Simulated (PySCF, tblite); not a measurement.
**C4H10BFSi2: geometry, infrared bands and NMR shifts**

Wanted: the infrared bands and NMR shifts of C4H10BFSi2 (`B[SiH2]C#C[C@@H](F)[SiH2]C`), by calculation.

Computed with tblite 0.8.0 and PySCF 2.14.0, with density-fitted response routines of our own, on a single molecule in the gas phase. Atoms are numbered from 0 throughout.

### Step 1. The molecule as given

18 atoms, charge 0, multiplicity 1; geometry from: force field or distance geometry start.

Bonds of the start (Å): B0–Si1 1.95, Si1–C2 1.83, C2–C3 1.20, C3–C4 1.46, C4–F5 1.38, C4–Si6 1.86, Si6–C7 1.87, B0–H8 1.18, B0–H9 1.19, Si1–H10 1.46, Si1–H11 1.46, C4–H12 1.10, Si6–H13 1.47, Si6–H14 1.48, C7–H15 1.10, C7–H16 1.11, C7–H17 1.10.

### Step 2. Relaxing the molecule with GFN2-xTB

What the job is given:

```
{"job": {"kind": "relax", "xc": "GFN2-xTB", "basis": "xTB"}, "charge": 0, "multiplicity": 1}
B     -2.958700    -1.729500    -0.012700
Si    -2.567700    -0.482100    -1.456400
C     -0.944700     0.282800    -1.121100
C      0.115400     0.801300    -0.909800
C      1.416200     1.400600    -0.614700
F      1.356400     2.754500    -0.899100
Si     1.855700     1.153400     1.173500
C      1.950800    -0.671300     1.562300
H     -2.234500    -2.633400     0.210000
H     -3.937900    -1.571300     0.653000
H     -3.606000     0.548800    -1.510300
H     -2.514800    -1.216300    -2.722100
H      2.186400     0.929300    -1.249500
H      3.164400     1.768100     1.448800
H      0.825900     1.784500     2.026800
H      2.705200    -1.150400     0.920800
H      0.956900    -1.139600     1.373100
H      2.222200    -0.823200     2.622300
```

Launch:

```
OMP_NUM_THREADS=1 python probes_run.py task.json out
```

This one command runs all jobs of the session in turn.

Standard output:

```text
step      E/eV     max force
  0    -625.08513    1.949
  1    -625.18421    1.603
  2    -625.18193    3.422
  3    -625.24060    0.372
  4    -625.25589    0.385
  5    -625.28143    0.593
  6    -625.29024    0.376
  7    -625.29813    0.164
  8    -625.30183    0.188
  9    -625.30572    0.175
 10    -625.30916    0.177
 11    -625.31160    0.130
 12    -625.31249    0.058
 13    -625.31276    0.041
 14    -625.31296    0.045
 15    -625.31323    0.059
 16    -625.31353    0.056
 17    -625.31377    0.035
 18    -625.31393    0.030
 19    -625.31406    0.033
 20    -625.31419    0.038
 21    -625.31430    0.028
 22    -625.31437    0.022
 23    -625.31441    0.017
 24    -625.31446    0.025
 25    -625.31451    0.024
 26    -625.31455    0.013
 27    -625.31458    0.013
 28    -625.31460    0.018
 29    -625.31463    0.021
 30    -625.31466    0.016
 31    -625.31469    0.012
 32    -625.31472    0.012
 33    -625.31474    0.016
 34    -625.31477    0.014
 35    -625.31479    0.012
 36    -625.31482    0.014
 37    -625.31486    0.023
 38    -625.31491    0.030
 39    -625.31496    0.026
 40    -625.31500    0.013
 41    -625.31503    0.014
 42    -625.31507    0.022
 43    -625.31511    0.029
 44    -625.31516    0.025
 45    -625.31521    0.014
 46    -625.31525    0.016
 47    -625.31531    0.022
 48    -625.31537    0.026
 49    -625.31543    0.018
 50    -625.31547    0.015
 51    -625.31549    0.014
 52    -625.31554    0.025
 53    -625.31559    0.029
 54    -625.31565    0.022
 55    -625.31569    0.013
 56    -625.31571    0.013
 57    -625.31574    0.016
 58    -625.31578    0.016
 59    -625.31582    0.016
 60    -625.31586    0.015
 61    -625.31590    0.019
 62    -625.31597    0.032
 63    -625.31608    0.040
 64    -625.31621    0.035
 65    -625.31634    0.029
 66    -625.31643    0.026
 67    -625.31655    0.038
 68    -625.31667    0.031
 69    -625.31699    0.024
 70    -625.31721    0.032
 71    -625.31741    0.041
 72    -625.31752    0.036
 73    -625.31758    0.038
 74    -625.31775    0.042
 75    -625.31786    0.029
 76    -625.31798    0.019
 77    -625.31809    0.018
 78    -625.31821    0.026
 79    -625.31834    0.026
 80    -625.31848    0.024
 81    -625.31864    0.035
 82    -625.31879    0.052
 83    -625.31893    0.040
 84    -625.31908    0.019
 85    -625.31917    0.016
 86    -625.31921    0.016
 87    -625.31930    0.019
 88    -625.31941    0.028
 89    -625.31956    0.038
 90    -625.31973    0.045
 91    -625.31988    0.037
 92    -625.31991    0.044
 93    -625.32009    0.023
 94    -625.32017    0.028
 95    -625.32030    0.030
 96    -625.32043    0.030
 97    -625.32056    0.021
 98    -625.32062    0.015
 99    -625.32064    0.030
100    -625.32070    0.017
101    -625.32076    0.014
102    -625.32087    0.020
103    -625.32094    0.021
104    -625.32099    0.024
105    -625.32104    0.022
106    -625.32119    0.017
107    -625.32124    0.017
108    -625.32127    0.050
109    -625.32131    0.021
110    -625.32135    0.024
111    -625.32148    0.038
112    -625.32159    0.025
113    -625.32172    0.025
114    -625.32178    0.016
115    -625.32182    0.013
116    -625.32185    0.012
117    -625.32190    0.016
118    -625.32200    0.018
119    -625.32208    0.015
120    -625.32213    0.014
121    -625.32214    0.017
122    -625.32217    0.016
123    -625.32220    0.013
124    -625.32227    0.016
125    -625.32232    0.022
126    -625.32240    0.024
127    -625.32246    0.016
128    -625.32251    0.014
129    -625.32253    0.008
```

Along the way: (not every step is listed) (the energy doesn't fall at every step)

| step | energy from step 0 (eV) | largest force (eV/Å) |
| --- | --- | --- |
| 0 | 0.0000 | 1.9491 |
| 1 | -0.0991 | 1.6035 |
| 2 | -0.0968 | 3.4216 |
| 3 | -0.1555 | 0.3721 |
| 4 | -0.1708 | 0.3854 |
| 5 | -0.1963 | 0.5932 |
| 6 | -0.2051 | 0.3762 |
| 7 | -0.2130 | 0.1636 |
| 8 | -0.2167 | 0.1875 |
| 19 | -0.2289 | 0.0329 |
| 30 | -0.2295 | 0.0158 |
| 41 | -0.2299 | 0.0140 |
| 52 | -0.2304 | 0.0249 |
| 63 | -0.2310 | 0.0399 |
| 74 | -0.2326 | 0.0421 |
| 85 | -0.2340 | 0.0161 |
| 96 | -0.2353 | 0.0299 |
| 107 | -0.2361 | 0.0172 |
| 118 | -0.2369 | 0.0184 |
| 124 | -0.2371 | 0.0162 |
| 125 | -0.2372 | 0.0216 |
| 126 | -0.2373 | 0.0236 |
| 127 | -0.2373 | 0.0164 |
| 128 | -0.2374 | 0.0137 |
| 129 | -0.2374 | 0.0083 |

Close pairs (by a distance rule), those that changed most:

| bond | before (Å) | after (Å) | change (Å) |
| --- | --- | --- | --- |
| C4–Si6 | 1.858 | 1.936 | +0.078 |
| Si1–C2 | 1.825 | 1.854 | +0.029 |
| C7–H16 | 1.115 | 1.087 | -0.028 |
| Si6–C7 | 1.868 | 1.895 | +0.027 |
| B0–H9 | 1.195 | 1.170 | -0.024 |
| C7–H17 | 1.105 | 1.085 | -0.020 |
| C3–C4 | 1.462 | 1.443 | -0.019 |
| Si1–H11 | 1.464 | 1.479 | +0.015 |

The final coordinates are the input of the step that follows.

### Step 3. Harmonic vibrations with GFN2-xTB

What the job is given:

```
{"job": {"kind": "ir", "xc": "GFN2-xTB", "basis": "xTB"}, "charge": 0, "multiplicity": 1}
B     -2.998490    -1.784605     0.050526
Si    -2.580429    -0.497985    -1.364875
C     -0.927402     0.308296    -1.127975
C      0.155525     0.805435    -0.937277
C      1.431800     1.414996    -0.652067
F      1.389751     2.787733    -0.909542
Si     1.914569     1.164601     1.206370
C      1.893444    -0.701378     1.537799
H     -2.215578    -2.108262     0.857872
H     -4.057334    -2.278268     0.119935
H     -3.520611     0.635621    -1.464842
H     -2.522701    -1.107559    -2.711409
H      2.193859     1.016885    -1.334593
H      3.250911     1.740911     1.387807
H      0.919996     1.874098     2.013313
H      2.640559    -1.223301     0.945871
H      0.924470    -1.129806     1.295619
H      2.098902    -0.911093     2.582505
```

Standard output:

```text
mode    cm-1     km/mol
  1     -12.3      0.28
  2      33.6      0.07
  3      47.6      0.14
  4      52.2      0.40
  5     100.5      0.42
  6     102.9      0.72
  7     122.0      0.49
  8     153.7      2.60
  9     200.4      2.69
 10     254.6      8.92
 11     261.2     12.37
 12     350.7     47.62
 13     365.8      2.81
 14     436.9     13.40
 15     469.4     64.78
 16     529.4      1.18
 17     589.7     21.63
 18     613.5     49.14
 19     635.6     10.42
 20     657.7    122.31
 21     683.7     14.89
 22     698.4     36.00
 23     741.8     77.68
 24     751.6    321.29
 25     758.9    109.28
 26     775.5    189.90
 27     792.6    239.73
 28     823.0     75.44
 29     840.3    195.09
 30     961.5     77.77
 31    1093.1     25.59
 32    1128.2     15.17
 33    1192.3     33.88
 34    1252.6     11.46
 35    1370.1     11.88
 36    1477.2      0.31
 37    1482.7      0.41
 38    2127.2    418.47
 39    2159.9    302.70
 40    2244.1    386.94
 41    2266.9    224.33
 42    2295.6    123.58
 43    2644.7     64.00
 44    2671.7    134.68
 45    2881.0     42.98
 46    3033.5     23.15
 47    3035.4     15.29
 48    3053.4     21.97
```

Which atoms move in the most intense modes:

| cm⁻¹ | km/mol | atoms |
| --- | --- | --- |
| 752 | 321.3 | Si1 19 %, H11 17 %, H10 13 %, H9 10 % |
| 776 | 189.9 | Si6 27 %, H13 22 %, H14 21 %, C7 19 % |
| 793 | 239.7 | H11 47 %, H10 45 % |
| 840 | 195.1 | H17 40 %, C7 16 %, H16 14 % |
| 2127 | 418.5 | H11 89 % |
| 2160 | 302.7 | H10 89 % |
| 2244 | 386.9 | H13 94 % |
| 2267 | 224.3 | H14 94 % |

### Step 4. Nuclear shieldings: PBE0/pcSseg-1

The job, as its differences from that of step 3:

```diff
@@ -1,2 +1,2 @@
-{"job": {"kind": "ir", "xc": "GFN2-xTB", "basis": "xTB"}, "charge": 0, "multiplicity": 1}
+{"job": {"kind": "nmr", "xc": "PBE0", "basis": "pcSseg-1"}, "charge": 0, "multiplicity": 1}
 B     -2.998490    -1.784605     0.050526
```

Method: GIAO PBE0/pcSseg-1 NMR shielding, non-relativistic, gas phase.

Standard output:

```text
coarse grid: 15968 points
cycle   1  E = -861.2573944336  dE =  5.238e-01  |g| = 6.042e-01  |ddm| = 3.934e+00
cycle   2  E = -861.2088845109  dE =  4.851e-02  |g| = 8.025e-01  |ddm| = 1.367e+00
cycle   3  E = -861.3286754311  dE = -1.198e-01  |g| = 1.511e-01  |ddm| = 7.773e-01
cycle   4  E = -861.3330746124  dE = -4.399e-03  |g| = 7.150e-02  |ddm| = 1.633e-01
cycle   5  E = -861.3342756396  dE = -1.201e-03  |g| = 1.852e-02  |ddm| = 6.218e-02
cycle   6  E = -861.3343444343  dE = -6.879e-05  |g| = 4.191e-03  |ddm| = 2.051e-02
cycle   7  E = -861.3343487138  dE = -4.279e-06  |g| = 9.199e-04  |ddm| = 5.881e-03
final grid: 145216 points
cycle   8  E = -861.3871155953  dE = -3.606e-05  |g| = 7.409e-03  |ddm| = 4.291e-02
cycle   9  E = -861.3871086427  dE =  6.953e-06  |g| = 9.752e-03  |ddm| = 1.481e-02
cycle  10  E = -861.3871284301  dE = -1.979e-05  |g| = 1.130e-03  |ddm| = 8.158e-03
cycle  11  E = -861.3871286331  dE = -2.029e-07  |g| = 4.209e-04  |ddm| = 1.199e-03
cycle  12  E = -861.3871286644  dE = -3.134e-08  |g| = 2.074e-04  |ddm| = 4.280e-04
cycle  13  E = -861.3871286746  dE = -1.018e-08  |g| = 4.095e-05  |ddm| = 1.798e-04
cycle  14  E = -861.3871286750  dE = -3.954e-10  |g| = 9.365e-06  |ddm| = 4.579e-05
converged SCF energy = -861.3871286750

GIAO shielding tensors (ppm)
atom      isotropic    diamagn.    paramagn.     s11        s22        s33       span
  0 B      -18.202     198.425    -216.627   -138.019    -63.135    146.547    284.566
  1 Si     445.762     883.772    -438.010    405.439    453.950    477.898     72.459
  2 C       87.120     262.383    -175.263      4.769     32.781    223.810    219.041
  3 C       75.245     271.808    -196.562    -30.498    -20.347    276.581    307.079
  4 C      106.049     246.291    -140.242     60.262     88.555    169.331    109.069
  5 F      420.103     470.266     -50.163    354.986    425.214    480.110    125.124
  6 Si     387.767     879.632    -491.865    363.046    379.223    421.033     57.987
  7 C      194.932     255.095     -60.163    191.245    193.834    199.718      8.474
  8 H       20.980      31.605     -10.625      7.632     27.352     27.956     20.324
  9 H       21.118      29.492      -8.374      8.701     26.299     28.354     19.653
 10 H       26.923      28.699      -1.776     22.781     26.085     31.902      9.121
 11 H       26.982      28.730      -1.748     22.724     26.165     32.056      9.332
 12 H       26.180      29.000      -2.820     23.653     26.612     28.276      4.623
 13 H       27.280      28.091      -0.811     23.923     25.396     32.521      8.598
 14 H       27.454      29.383      -1.929     24.546     25.896     31.919      7.374
 15 H       31.547      30.907       0.641     27.262     28.685     38.695     11.433
 16 H       30.998      35.099      -4.101     25.587     29.776     37.630     12.043
 17 H       31.511      29.043       2.468     26.974     27.770     39.789     12.815
```

It took 38 s on 1 thread of Arm Neoverse V2, shared host; peak memory 0.89 GiB.

The references, computed at this level on geometries of the same kind, shield at (ppm): 1H TMS 31.72, 13C TMS 186.9, 29Si TMS 349.2, 19F CFCl3 170.9, 11B BF3·OEt2 100.1. Their shielding less the atom's gives the shift. The references are single molecules in the gas phase, so shifts against H2O, NH3, PH3, H3PO4 or CFCl3 are not on the usual liquid scales and can be off by tens of ppm. Atoms listed in one row are averaged.

| atoms | environment | σ (ppm) | δ (ppm) | δ scaled to CDCl3 |
| --- | --- | --- | --- | --- |
| C3 | alkyne carbon | 75.2 | 111.7 | 107.1 |
| C2 | alkyne carbon | 87.1 | 99.8 | 95.5 |
| C4 | propargylic sp3 CH bonded to F and Si | 106.0 | 80.9 | 77.0 |
| C7 | methyl carbon bonded to Si | 194.9 | -8.0 | -9.7 |
| H8, H9 | hydrogen on a boron bonded to Si | 21.05 | 10.67 | – |
| H12 | hydrogen on a propargylic sp3 CH bonded to F and Si | 26.18 | 5.54 | 5.33 |
| H10 | hydrogen on a silicon bonded to C, B | 26.92 | 4.79 | – |
| H11 | hydrogen on a silicon bonded to C, B | 26.98 | 4.74 | – |
| H13 | hydrogen on a silicon bonded to 2 C | 27.28 | 4.44 | – |
| H14 | hydrogen on a silicon bonded to 2 C | 27.45 | 4.26 | – |
| H15, H16, H17 | hydrogen on a methyl carbon bonded to Si | 31.35 | 0.36 | 0.45 |
| B0 | boron bonded to Si, 2 H | -18.2 | 118.3 | – |
| Si6 | silicon bonded to 2 C, 2 H | 387.8 | -38.6 | – |
| Si1 | silicon bonded to C, B, 2 H | 445.8 | -96.6 | – |
| F5 | fluorine on an sp3 carbon | 420.1 | -249.2 | – |

The scaled column applies a straight-line fit of computed shieldings to shifts measured in CDCl3, and one for carbons that bear F (root-mean-square error 0.16 ppm for H, 1.9 ppm for C).

The run also stored atomic charges by several schemes (e):

| atoms | Mulliken | IAO | Hirshfeld | ESP fit |
| --- | --- | --- | --- | --- |
| B0 | -0.18 | -0.19 | 0.10 | 0.34 |
| Si1 | 0.48 | 0.62 | 0.28 | 0.23 |
| C2 | -0.43 | -0.34 | -0.16 | -0.25 |
| C3 | 0.06 | -0.04 | -0.05 | -0.01 |
| C4 | -0.05 | -0.10 | -0.01 | -0.05 |
| F5 | -0.33 | -0.32 | -0.12 | -0.21 |
| Si6 | 0.65 | 0.78 | 0.35 | 0.50 |
| C7 | -0.64 | -0.72 | -0.21 | -0.57 |

Mayer bond orders: B0–Si1 0.94, Si1–C2 0.98, C2–C3 2.48, C3–C4 1.04, C4–F5 0.86, C4–Si6 0.83, Si6–C7 0.96.

### Step 5. Summary of results

```
                                                              quantity                                          value
                             strongest single infrared mode (GFN2-xTB)                          2127 cm⁻¹, 418 km/mol
                                          zero-point energy (GFN2-xTB)                                  73.2 kcal/mol
                                13C shifts against TMS (PBE0/pcSseg-1)                    111.7, 99.8, 80.9, -8.0 ppm
1H shifts against TMS (PBE0/pcSseg-1, means over atoms taken as alike)  10.67, 5.54, 4.79, 4.74, 4.44, 4.26, 0.36 ppm
                           11B shifts against BF3·OEt2 (PBE0/pcSseg-1)                                      118.3 ppm
                               29Si shifts against TMS (PBE0/pcSseg-1)                               -38.6, -96.6 ppm
                              19F shifts against CFCl3 (PBE0/pcSseg-1)                                     -249.2 ppm
```

**Reading.** The optimisation took 129 steps and gained 0.237 eV; among the close pairs (by a distance rule), C4–Si6 changed most, from 1.858 to 1.936 Å. The lowest mode is slightly imaginary (12i cm⁻¹), a soft motion within the noise of the Hessian, so the minimum is not strictly shown. The strongest single mode, at 2127 cm⁻¹, moves mainly H11. GFN2-xTB is a fitted tight-binding method: band positions and strengths are rough. Its intensities can rank the bands wrongly. At PBE0/pcSseg-1: The widest tensor belongs to C3: span 307 ppm, with a paramagnetic part of -197 ppm.
